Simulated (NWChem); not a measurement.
# tert-butylamine (C4H11N); SMILES CC(C)(C)N

```xyz
16

C      1.5136     0.0061     0.1933
C     -0.0162     0.0000    -0.0171
C     -0.6247    -1.2609     0.6177
C     -0.6346     1.2566     0.6165
N     -0.3908    -0.0022    -1.4446
H      1.7881     0.0079     1.2694
H      1.9694     0.9058    -0.2710
H      1.9766    -0.8904    -0.2701
H     -1.7203    -1.2803     0.4546
H     -0.4257    -1.2991     1.7075
H     -0.1953    -2.1786     0.1631
H     -1.7302     1.2672     0.4533
H     -0.2124     2.1772     0.1611
H     -0.4359     1.2974     1.7062
H      0.0354     0.8166    -1.9020
H      0.0418    -0.8181    -1.9012
```
Atoms are numbered in this order, from 1.

Program: NWChem. Pople sets run with spherical d functions. Structure relaxed at the PBE-D3(BJ)/def2-SVP level. Level: B3LYP/6-31G* with SMD (1 M gas to 1 M solution), gas-phase geometry.

```json
[
 {"solvent": "water", "dielectric constant": "78.4", "solvation free energy (kcal/mol)": "-2.4", "cavity-dispersion-structure term (kcal/mol)": "2.5", "dipole in solution (D)": "1.79"},
 {"solvent": "anisole", "dielectric constant": "4.22", "solvation free energy (kcal/mol)": "-3.8", "cavity-dispersion-structure term (kcal/mol)": "-0.1", "dipole in solution (D)": "1.64"},
 {"solvent": "ethylene glycol", "dielectric constant": "40.2", "solvation free energy (kcal/mol)": "-3.1", "cavity-dispersion-structure term (kcal/mol)": "1.8", "dipole in solution (D)": "1.78"},
 {"solvent": "diethyl ether", "dielectric constant": "4.24", "solvation free energy (kcal/mol)": "-4.5", "cavity-dispersion-structure term (kcal/mol)": "-0.8", "dipole in solution (D)": "1.64"}
]
```
